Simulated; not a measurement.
# GaIr: a trial structure relaxed, part 2 of 2

Where does this trial cell of GaIr go when cell and atoms are let free?

DFT PBE, scalar-relativistic, plane waves, PAW.

## (5) Full relaxation

The end of the coarse run is made exact in the group found at a tolerance of 0.06 Å and reduced to its primitive cell.

Input file input.yaml:

```yaml
crystal:
  lattice:
    - [2.6498441018, 0.0, 0.0]
    - [0.0, 2.6498441018, 0.0]
    - [0.0, 0.0, 4.9973137021]
  atoms:
    - { symbol: Ga, position: [0.0, 0.0, 0.5] }
    - { symbol: Ir, position: [0.0, 0.0, 0.0], spin: 0.61 }
basis:
  ecutwfc: 420
kpoints:
  mp_grid: { grid: [20, 20, 12] }
hamiltonian:
  xc: pbe
scf:
  occupations: { method: gaussian, width: 0.1 }
output:
  forces: true
  stress: true
  eigenvalues: true
  populations: true
  write_density: true
  write_potential: true
  elf: true
  volumetric_format: npy
magnetization:
  spin_polarized: true
relax:
  adjacent_minimum: "off"
  f_tol: 0.01
  max_steps: 80
  cell: { stress_tol: 0.05 }
```

Launch:

```bash
$ dft run input.yaml --threads 1 --pin off --max-ram 2560MiB --backend cpu --events-out ev --progress --plain --runs-dir out
```

What it wrote:

```text
Warning: RAYON_NUM_THREADS=1 ignored (pool sized by the plan → 1); use --threads N
Engine: dft, x86_64-unknown-linux-gnu
Pseudopotentials: kind: paw
Pseudopotential: Ga, paw, valence charge 13, recommended cutoff 420 eV (normal), Ga.paw
Pseudopotential: Ir, paw, valence charge 17, recommended cutoff 420 eV (normal), Ir.paw
Functional definition: PBE
  parameter kappa = 0.804
  parameter beta = 0.06672455060314922
  exchange = pbe_x(kappa = kappa, mu = beta*pi^2/3)
  correlation = pbe_c(beta = beta)
Crystal: 2 atoms, lattice volume = 35.090 Å³
Basis set: ecut = 420 eV, 693 PW (Γ), exchange–correlation on 36×36×72 points (8 copies of the dense FFT grid, shifted against one another)
Bands: 20, of which v1, the nominal top of the filled ones, is band 15 counted from 1 (14 counted from 0)
Symmetry: 16 space group operations
Space group: P4/mmm (ITA 123), of the structure as read, at distance tolerance 3.3e-5 Å
Magnetic group: BNS 123.339 (UNI 999), of the structure as read, at distance tolerance 3.3e-5 Å
k-points: 462 of 4800
Non-local potential: Ga, projectors of the file, l = 0: 2, l = 1: 2, l = 2: 3, l = 3: 1
Non-local potential: Ir, projectors of the file, l = 0: 3, l = 1: 2, l = 2: 2, l = 3: 1
PAW form: soft (Blöchl's): semilocal exchange-correlation on the pseudo side does not see the compensation charge
PAW one-centre angular grid: Ga, 590 points (default); XC on 64 Gauss nodes
PAW one-centre angular grid: Ir, 590 points (default); XC on 64 Gauss nodes
Initial density: superposition of atomic densities (chi_scale 0.1, normalization cell)
Starting moments: Σ|m| = 0.61 μB on 1 of 2 sites
Initial wavefunctions: pseudopotential atomic-orbital guess
Functional: x = pbe(κ = 0.804, μ = 0.2195149727645171), c = pbe(β = 0.06672455060314922)
iter 1 solved again at ethr=1.23e-3 eV; its pass at ethr=3.10e-3 eV (dr2=3.69e-1 eV) is discarded
SCF iter   1: F=—  HF=-15717.123981 eV  |F-HF|=—  |Δ(HF+E_count)|=         —  Δρ=1.71e-2 (↑1.71e-2 ↓1.40e-2)  dr2=3.71e-1  dr2_m=1.16e-2  M=0.493 μB ∫|m|=0.505 μB  β_m=0.30  ethr=1.23e-3  ⟨swp⟩=1.0  Hψ=100992  notcnv=0
Mixer restart at iter 1: flushing history
preconditioner: auto → none  [metal: Δε(μ)=0.001 eV  Ē_g=13.670 eV  σ=0.100 eV  W_gap=0.01  n_scr=8 (ndim 8)  ℏωp=29.4 eV  f_vac=0.000  D(μ)=2.27/eV (n_scr^D=20)  sad-step TF]
SCF iter   2: F=—  HF=-15717.198604 eV  |F-HF|=—  |Δ(HF+E_count)|=   7.46e-2  Δρ=1.28e-2 (↑1.28e-2 ↓1.08e-2)  dr2=2.91e-1  dr2_m=6.60e-3  M=0.477 μB ∫|m|=0.489 μB  β_m=0.51  ethr=1.23e-3  ⟨swp⟩=2.0  Hψ=22136  notcnv=0
SCF iter   3: F=—  HF=-15717.431624 eV  |F-HF|=—  |Δ(HF+E_count)|=         —  Δρ=1.43e-2 (↑1.43e-2 ↓5.43e-3)  dr2=3.22e-1  dr2_m=1.19e-2  M=0.313 μB ∫|m|=0.323 μB  β_m=0.63  ethr=9.70e-4  ⟨swp⟩=3.1  Hψ=32141  notcnv=0  defer=14
Mixer restart at iter 3: flushing history
SCF iter   4: F=—  HF=-15717.499353 eV  |F-HF|=—  |Δ(HF+E_count)|=   6.77e-2  Δρ=2.09e-2 (↑1.29e-2 ↓2.09e-2)  dr2=1.32e0  dr2_m=7.51e-3  M=0.233 μB ∫|m|=0.245 μB  β_m=0.38  ethr=9.70e-4  ⟨swp⟩=2.9  Hψ=36371  notcnv=0  defer=502  recentre
SCF iter   5: F=—  HF=-15717.369168 eV  |F-HF|=—  |Δ(HF+E_count)|=   1.30e-1  Δρ=5.09e-3 (↑5.09e-3 ↓4.55e-3)  dr2=2.51e-3  dr2_m=6.43e-3  M=0.262 μB ∫|m|=0.272 μB  β_m=0.71  ethr=9.70e-4  ⟨swp⟩=2.7  Hψ=33052  notcnv=0  defer=487
SCF iter   6: F=—  HF=-15717.381263 eV  |F-HF|=—  |Δ(HF+E_count)|=   1.21e-2  Δρ=2.14e-3 (↑2.14e-3 ↓2.01e-3)  dr2=9.01e-4  dr2_m=9.99e-4  M=0.180 μB ∫|m|=0.187 μB  β_m=0.62  ethr=8.38e-6  ⟨swp⟩=2.1  Hψ=36033  notcnv=0  defer=379
SCF iter   7: F=—  HF=-15717.379798 eV  |F-HF|=—  |Δ(HF+E_count)|=   1.47e-3  Δρ=1.47e-3 (↑1.47e-3 ↓1.05e-3)  dr2=6.02e-4  dr2_m=4.59e-4  M=0.146 μB ∫|m|=0.153 μB  β_m=0.78  ethr=3.00e-6  ⟨swp⟩=2.0  Hψ=28297  notcnv=0  defer=483
SCF iter   8: F=—  HF=-15717.380290 eV  |F-HF|=—  |Δ(HF+E_count)|=   4.92e-4  Δρ=9.94e-4 (↑9.94e-4 ↓5.02e-4)  dr2=2.34e-4  dr2_m=1.60e-4  M=0.094 μB ∫|m|=0.097 μB  β_m=0.89  ethr=2.01e-6  ⟨swp⟩=2.0  Hψ=30680  notcnv=0  defer=444
SCF iter   9: F=—  HF=-15717.380632 eV  |F-HF|=—  |Δ(HF+E_count)|=   3.42e-4  Δρ=3.04e-4 (↑3.04e-4 ↓2.32e-4)  dr2=6.57e-5  dr2_m=1.92e-5  M=0.032 μB ∫|m|=0.033 μB  β_m=0.88  ethr=7.81e-7  ⟨swp⟩=2.0  Hψ=32423  notcnv=0  defer=465
SCF iter  10: F=—  HF=-15717.380628 eV  |F-HF|=—  |Δ(HF+E_count)|=   4.55e-6  Δρ=1.28e-4 (↑1.28e-4 ↓3.33e-5)  dr2=7.45e-6  dr2_m=1.06e-6  M=0.009 μB ∫|m|=0.009 μB  β_m=0.74  ethr=2.19e-7  ⟨swp⟩=2.0  Hψ=31751  notcnv=0  defer=466
SCF iter  11: F=—  HF=-15717.380628 eV  |F-HF|=—  |Δ(HF+E_count)|=   8.46e-7  Δρ=3.51e-5 (↑3.51e-5 ↓2.06e-5)  dr2=1.00e-7  dr2_m=1.94e-7  M=0.003 μB ∫|m|=0.003 μB  β_m=0.87  ethr=2.48e-8  ⟨swp⟩=2.0  Hψ=31724  notcnv=0  defer=469
SCF iter  12: F=—  HF=-15717.380629 eV  |F-HF|=—  |Δ(HF+E_count)|=   4.33e-7  Δρ=9.95e-6 (↑9.95e-6 ↓4.21e-6)  dr2=1.44e-7  dr2_m=9.62e-9  M=-0.001 μB ∫|m|=0.001 μB  β_m=0.79  ethr=3.33e-10  ⟨swp⟩=2.8  Hψ=35166  notcnv=0  defer=470
SCF iter  13: F=—  HF=-15717.380629 eV  |F-HF|=—  |Δ(HF+E_count)|=   1.43e-8  Δρ=4.20e-6 (↑4.20e-6 ↓1.83e-6)  dr2=1.82e-8  dr2_m=1.36e-9  M=0.000 μB ∫|m|=0.000 μB  β_m=0.69  ethr=3.33e-10  ⟨swp⟩=2.0  Hψ=31928  notcnv=0  defer=470
SCF iter  14: F=—  HF=-15717.380629 eV  |F-HF|=—  |Δ(HF+E_count)|=   2.44e-9  Δρ=1.10e-6 (↑1.10e-6 ↓4.55e-7)  dr2=4.66e-10  dr2_m=1.30e-10  M=0.000 μB ∫|m|=0.000 μB  β_m=0.84  ethr=6.06e-11  ⟨swp⟩=2.1  Hψ=26720  notcnv=0  defer=470
SCF iter  15: F=-15717.380629 eV  HF=-15717.380629 eV  |F-HF|=2.91e-11  |Δ(HF+E_count)|=  4.17e-10  Δρ=3.32e-7 (↑3.32e-7 ↓1.72e-7)  dr2=3.03e-11  dr2_m=6.93e-12  M=0.000 μB ∫|m|=0.000 μB  ethr=1.55e-12  ⟨swp⟩=6.2  Hψ=97250  notcnv=0
the search or the solves at the SCF's close seem to have found levels that the self-consistency loop had missed (the run counts 2). By its estimate they hold under 1e-12 electrons; where the run keeps them, the occupations were computed again with them
WARN: the starting moments were not kept: the SCF closed with an absolute magnetisation of 2.2e-5 μB, where they sum to 0.61 μB in size (1 site). That is at most 0.1 of that sum. Measured as dr2_m measures the in/out step, that magnetisation stands 2.2e-10 eV from none, at or under the dr2_threshold of 1.0e-7 eV: it is no larger than a step whose dr2_m would equal this threshold. The system may hold no moment; this SCF shows only that its start led to no more than that. To try another start: raise the starting moments (crystal.atoms[].spin, magnetization.per_species, magnetization.initial_magnetization, or on a non-collinear deck that types none of these the spinor_matrix: blocks that start its atoms; where the total moment is fixed, keep their sum and leave initial_magnetization as it is; typed ones take the place of any that the run laid by itself, positive ones on a crystal's lanthanoids without a Hubbard term where scf.initial_density.shell_occupations: [] is typed) or, if the notice of its spin-set hold's release reads "site moments contracting" or "site moments show no strong build", lengthen the hold (scf.mixing.spin_hold: { on: { confirm: 4 } }). Each may lead to a state that holds a moment. A second SCF, from the converged charge density, with the starting moments and any scf.initial_density.shell_occupations laid on it anew, would have followed, and was not run: the deck does not ask for one (magnetization.retry_lost_moments is false, the default). To let it run, set magnetization.retry_lost_moments: true and run the deck again, where that key's refused combinations let it; where memory then withholds it, that run's warning says so.
SCF 1 converged in 15 iterations: F = -15717.380629 eV  dr2 = 3.03e-11
relax step   1: F+E_penalty+E_count = -15717.38062884 eV  Δ(F+E_penalty+E_count) = +0.000e0 eV  max|allowed force component| = 1.387e-32 eV/Å  Δτ_max = 0.0000 Å  P = -0.764 GPa  Ω = 35.090 Å³  (15 SCF iters, dr2 threshold 1.00e-7 eV, accepted)
[... 21 lines left out ...]
relax step   2: F+E_penalty+E_count = -15717.38106955 eV  Δ(F+E_penalty+E_count) = -4.407e-4 eV  max|allowed force component| = 2.265e-31 eV/Å  Δτ_max = 0.0000 Å  P = +0.391 GPa  Ω = 34.802 Å³  energy of the carried Pulay correction = +1.082e-4 eV  (11 SCF iters, dr2 threshold 2.00e-7 eV, accepted)
[... 14 lines left out ...]
relax step   3: F+E_penalty+E_count = -15717.38115642 eV  Δ(F+E_penalty+E_count) = -8.687e-5 eV  max|allowed force component| = 4.930e-32 eV/Å  Δτ_max = 0.0000 Å  P = -0.007 GPa  Ω = 34.901 Å³  energy of the carried Pulay correction = +7.042e-5 eV  (9 SCF iters, dr2 threshold 2.00e-7 eV, accepted)
[... 12 lines left out ...]
relax step   4: F+E_penalty+E_count = -15717.38115824 eV  Δ(F+E_penalty+E_count) = -1.821e-6 eV  max|allowed force component| = 2.065e-31 eV/Å  Δτ_max = 0.0000 Å  P = -0.007 GPa  Ω = 34.903 Å³  energy of the carried Pulay correction = +6.980e-5 eV  (6 SCF iters, dr2 threshold 1.33e-8 eV, accepted)
[... 15 lines left out ...]
relax step   5: F+E_penalty+E_count = -15717.38108688 eV  Δ(F+E_penalty+E_count) = +7.136e-5 eV  max|allowed force component| = 1.972e-31 eV/Å  Δτ_max = 0.0000 Å  P = -0.005 GPa  Ω = 34.903 Å³  stress off target by 4.44e-2 GPa  SCF on the basis re-selected at this cell (its energy is not comparable with the rows above)  (10 SCF iters)
basis re-selected at this cell: Δ(F+E_penalty+E_count) = +7.136e-5 eV, ΔP = +0.002 GPa vs the last step (what re-selecting the basis moved, of the pressure what is left beyond the Pulay correction that the steps carried, after the strain that the cell walked since its last selection, with what the two solves' SCF thresholds leave and, on support functions, any second-order correction that the steps lacked; it is no measure of the basis error at this ecutwfc). This SCF's stress stands 4.44e-2 GPa from its target on what of the cell is left free (relax.cell.stress_tol is 5.00e-2 GPa) and its largest allowed force component is 1.97e-31 eV/Å (relax.f_tol is 1.00e-2 eV/Å): within both
SCF converged after 10 iterations
Magnetization: -0.0000 μB (15.0000 up, 15.0000 down)
Absolute magnetization: 0.0000 μB (∫|ρ↑−ρ↓|, with the PAW one-centre terms)
Spin contamination: 0.0000 ħ² per cell (⟨S²⟩ above its minimum at these occupations)
Per-site moments (μB) at R_I (Å): [(-5.325196766485704e-9, 1.028658604111961), (-1.663101066764543e-6, 1.028658604111961)]
Free energy (F): -15717.381087 eV
Harris-Foulkes:  -15717.381087 eV  (|F-HF|=3.64e-12)
Internal energy: -15717.368287 eV  (E = F + TS)
E sigma→0 (E₀):  -15717.374687 eV
Entropy (-TS):   -0.012800 eV (-6.400 meV/atom)
Fermi energy:    14.871992 eV
--- Per-component energies (eV) ---
  E_band       = -215.833382
  E_kinetic    = 737.725316
  E_local      = -3235.165819  (includes V_loc(G=0)·N_el)
  E_nonlocal   = 496.639755
  E_hartree    = 1390.160021
  E_xc         = -336.424638
  E_vxc        = -357.004797  (∫ρ·V_xc dr)
  E_paw        = -11209.519684  (= ΣΔE_a)
  E_vpaw       = -638.347797  (= ΣTr[D̂ρ^β])
  E_aug_tail   = -0.000055  (compensation charges beyond the density's cutoff)
  E_ewald      = -3560.783182
  E_smearing   = -0.012800  (= −TS)
  E_closure    = 0.000000  (closes the sum)
  Σ components = -15717.381087   (vs F -15717.381087, Δ=0.00e0)
--- Forces (eV/Å), atoms counted from 1 ---
  atom   1  Ga    -0.00000000     0.00000000     0.00000000
  atom   2  Ir    -0.00000000     0.00000000     0.00000000
  max |Σ_I F_I| component: 1.18e-30 eV/Å
--- Stress (GPa, compression-positive) ---
        0.014802       0.000000       0.000000
        0.000000       0.014802       0.000000
        0.000000       0.000000      -0.044395
  P = ⅓ Tr σ = -0.0049 GPa (-0.049 kbar)
--- Band table (eV; the first three rows and the last of 924) ---
  k-point 0 ↑: bands = ["-76.8281", "-33.7181", "-33.4745", "-33.4745", "-0.3270", "-0.1326", "0.2502", "0.2502", "0.2788", "4.3426", "8.9798", "10.0326", "12.2998", "14.8023", "14.8023", "15.3823", "16.2339", "25.3382", "25.3382", "28.2250"]
  k-point 1 ↑: bands = ["-76.8281", "-33.7182", "-33.4745", "-33.4745", "-0.3269", "-0.1289", "0.2506", "0.2506", "0.2788", "4.3904", "8.9283", "10.0325", "11.9971", "14.7944", "14.7944", "15.8089", "16.2339", "25.4005", "25.4005", "28.0279"]
  k-point 2 ↑: bands = ["-76.8281", "-33.7185", "-33.4745", "-33.4745", "-0.3268", "-0.1188", "0.2517", "0.2517", "0.2788", "4.5312", "8.7605", "10.0323", "11.4113", "14.7728", "14.7728", "16.2338", "16.7805", "25.5791", "25.5791", "27.4692"]
  k-point 461 ↓: bands = ["-76.7659", "-33.9529", "-33.9529", "-33.6126", "-0.1769", "0.0567", "0.0567", "0.2346", "0.4380", "9.8661", "11.3165", "11.3165", "12.5015", "15.4884", "17.0580", "17.0580", "18.0073", "20.2068", "20.4708", "20.4708"]
--- Relaxed structure (4 steps of the walk, 4 accepted, 1 SCFs on fresh bases) ---
  F+E_penalty+E_count = -15717.38108688 eV   max|allowed force component| = 1.972e-31 eV/Å   (the final SCF, on the basis selected at the relaxed cell)
  cell:  # Å, volume = 34.9027 Å³
    - [2.645398869333796, 0.0, 0.0]
    - [0.0, 2.645398869333796, 0.0]
    - [0.0, 0.0, 4.987435656300417]
  atoms:
    - { symbol: Ga, position: [-1.419548387799921e-37, -4.841519016053738e-50, 0.49999999999999994] }
    - { symbol: Ir, position: [1.419548387799921e-37, 4.841519016053738e-50, 0.0] }
--- Löwdin populations: 2 sites ---
  site symbol       q [e]    m [muB]
     0     Ga     13.2293     0.0000
     1     Ir     16.6540    -0.0000
  spilling = 0.003892 (of n_electrons = 30.000000)
```

Wall time 7.8 min (1 thread of Intel Xeon at 2.50GHz (Skylake/Cascade Lake), shared host); peak memory 0.79 GiB.

The steps of the relaxation:

```
step  energy from step 1 (eV/cell)  largest force component (eV/Å)  pressure (GPa)  volume (Å³)
   1                        0.0000                          0.0000           -0.76        35.09
   2                       -0.0004                          0.0000            0.39        34.80
   3                       -0.0005                          0.0000           -0.01        34.90
   4                       -0.0005                          0.0000           -0.01        34.90
   5                       -0.0005                          0.0000            0.00        34.90
```

Step 1 is the start. Step 5 repeats the geometry before it on a plane-wave basis chosen anew for that cell, so its energy need not be comparable with the rows above.

|  | before | after | change |
| --- | --- | --- | --- |
| a (Å) | 2.650 | 2.645 | -0.2 % |
| b (Å) | 2.650 | 2.645 | -0.2 % |
| c (Å) | 4.997 | 4.987 | -0.2 % |
| volume (Å³/atom) | 17.54 | 17.45 | -0.5 % |
| shortest distance (Å) | 2.499 | 2.494 | -0.2 % |
| space group (0.01 Å) | P4/mmm | P4/mmm | same |

Forces and stress were held to the start's 16 operations: a distortion of lower symmetry was not tested.

Per atom:

```
atom  Löwdin electrons
 Ga1             13.23
 Ir2             16.65
```

Density in a lattice plane of the grid's cell (edges 2.65 and 4.99 Å, at 0.000 of the third edge), which holds Ga and Ir.

Values in e/Å³, 12 rows by 6 columns:
```
 7.59  4.80  0.98  0.39  0.98  4.80
 1.87  1.11  0.40  0.24  0.40  1.11
 0.52  0.39  0.22  0.16  0.22  0.39
 0.78  0.49  0.23  0.16  0.23  0.49
10.68  2.41  0.39  0.22  0.39  2.41
46.66  7.65  0.55  0.27  0.55  7.65
10.68  2.41  0.39  0.22  0.39  2.41
 0.78  0.49  0.23  0.16  0.23  0.49
 0.52  0.39  0.22  0.16  0.22  0.39
 1.87  1.11  0.40  0.24  0.40  1.11
 7.59  4.80  0.98  0.39  0.98  4.80
 8.98  7.09  1.50  0.48  1.50  7.09
```
Columns run along the first of these edges and rows up along the second, over one cell in 6 and 12 even steps from the bottom left corner. Atoms in the plane (fractional): Ga at (1.00, 0.50), Ir at (0.00, 0.00).

ELF in the same plane.

Values, 12 rows by 6 columns:
```
0.65 0.65 0.35 0.33 0.35 0.65
0.45 0.38 0.29 0.28 0.29 0.38
0.37 0.36 0.30 0.24 0.30 0.36
0.32 0.32 0.32 0.29 0.32 0.32
0.08 0.17 0.29 0.38 0.29 0.17
0.37 0.08 0.28 0.40 0.28 0.08
0.08 0.17 0.29 0.38 0.29 0.17
0.32 0.32 0.32 0.29 0.32 0.32
0.37 0.36 0.30 0.24 0.30 0.36
0.45 0.38 0.29 0.28 0.29 0.38
0.65 0.65 0.35 0.33 0.35 0.65
0.30 0.63 0.39 0.35 0.39 0.63
```
Columns run along the first of these edges and rows up along the second, over one cell in 6 and 12 even steps from the bottom left corner. Atoms in the plane (fractional): Ga at (1.00, 0.50), Ir at (0.00, 0.00).

Both are smooth fields of the valence electrons: close to the nuclei they are not physical.

## (6) Changing settings: ecutrho_ratio 9, dispersion d4

Input file input.yaml:

```yaml
crystal:
  lattice:
    - [2.6453988693, 0.0, 0.0]
    - [0.0, 2.6453988693, 0.0]
    - [0.0, 0.0, 4.9874356563]
  atoms:
    - { symbol: Ga, position: [0.0, 0.0, 0.5] }
    - { symbol: Ir, position: [0.0, 0.0, 0.0], spin: 0.61 }
basis:
  ecutwfc: 420
  ecutrho_ratio: 9
kpoints:
  mp_grid: { grid: [20, 20, 12] }
hamiltonian:
  xc: pbe
  dispersion: d4
scf:
  occupations: { method: gaussian, width: 0.1 }
output:
  forces: true
  eigenvalues: true
  stress: true
magnetization:
  spin_polarized: true
```

Launch:

```bash
$ dft run input.yaml --threads 1 --pin off --max-ram 2560MiB --backend cpu --events-out ev --progress --plain --runs-dir out
```

What it wrote (excerpt; [...] marks lines left out):

```text
Warning: RAYON_NUM_THREADS=1 ignored (pool sized by the plan → 1); use --threads N
[...]
[... 4 set-up lines as earlier in the session ...]
[...]
Crystal: 2 atoms, lattice volume = 34.903 Å³
Basis set: ecut = 420 eV, 693 PW (Γ), exchange–correlation on 54×54×108 points (8 copies of the dense FFT grid, shifted against one another)
Bands: 20, of which v1, the nominal top of the filled ones, is band 15 counted from 1 (14 counted from 0)
[... 2 set-up lines as earlier in the session ...]
Magnetic group: BNS 123.339 (UNI 999), of the structure as read, at distance tolerance 3.3e-5 Å
k-points: 462 of 4800
[...]
Starting moments: Σ|m| = 0.61 μB on 1 of 2 sites
[...]
WARN: the starting moments were not kept: the SCF closed with an absolute magnetisation of 3.3e-5 μB, where they sum to 0.61 μB in size (1 site). That is at most 0.1 of that sum. Measured as dr2_m measures the in/out step, that magnetisation stands 5.1e-10 eV from none, at or under the [...]
SCF converged after 13 iterations
Magnetization: 0.0000 μB (15.0000 up, 15.0000 down)
Absolute magnetization: 0.0000 μB (∫|ρ↑−ρ↓|, with the PAW one-centre terms)
Spin contamination: 0.0000 ħ² per cell (⟨S²⟩ above its minimum at these occupations)
Per-site moments (μB) at R_I (Å): [(1.2431029548875044e-7, 1.0286586041118748), (2.8400676057707093e-5, 1.0286586041118748)]
Free energy (F): -15718.654308 eV
[...]
E sigma→0 (E₀):  -15718.647908 eV
Entropy (-TS):   -0.012800 eV (-6.400 meV/atom)
Fermi energy:    14.871999 eV
[...]
--- Forces (eV/Å), atoms counted from 1 ---
  atom   1  Ga    -0.00000000     0.00000000     0.00000000
  atom   2  Ir     0.00000000     0.00000000     0.00000000
[...]
--- Stress (GPa, compression-positive) ---
       -5.196334       0.000000       0.000000
        0.000000      -5.196334       0.000000
        0.000000       0.000000      -5.503110
  P = ⅓ Tr σ = -5.2986 GPa (-52.986 kbar)
--- Band table (eV; the first three rows and the last of 924) ---
  k-point 0 ↑: bands = ["-76.8281", "-33.7181", "-33.4745", "-33.4745", "-0.3270", "-0.1326", "0.2502", "0.2502", "0.2788", "4.3426", "8.9798", "10.0326", "12.2998", "14.8023", "14.8023", "15.3823", "16.2339", "25.3382", "25.3382", "28.2250"]
[...]
```

Run time: 4.5 min. Hardware: 1 thread of Intel Xeon at 2.50GHz (Skylake/Cascade Lake), shared host; peak memory 0.8 GiB.

```
    run     ending                                     energy change  pressure (GPa)  gap (eV)  force (eV/Å)  cycles     time
 step 5  converged                                                 0             0.0      0.00          0.00       -  7.8 min
variant  converged  -636.6 meV/atom (offset of the dispersion model)            -5.3      0.00          0.00      13  4.5 min
```

Changing the numerical grids and dispersion term moves the energy by -636.6 meV/atom, and the pressure goes from 0.0 to -5.3 GPa.

## (7) Summary of results

This closing draws on all 2 parts. Changes of volume or cell count from the first structure of part 1.

```
                              quantity                                                                      value
symmetry at the end (tolerance 0.05 Å)                                               space group P4/mmm (No. 123)
                     conventional cell  a = 2.645 Å, b = 2.645 Å, c = 4.987 Å, α = 90.00°, β = 90.00°, γ = 90.00°
                                volume                                                              17.45 Å³/atom
              energy over the elements                                                              +0.48 eV/atom
                       gap on the mesh                                                               none (metal)
```

What this shows: The space group P4/mmm (No. 123) is kept, and the volume per atom shrinks by 41.2 % from the first guess. With a positive formation energy it can't be a ground state. No finished test with a distortion of lower symmetry is shown, so the end may be a saddle point. Spin-orbit coupling is left out for Ir. Other magnetic orders were not searched.
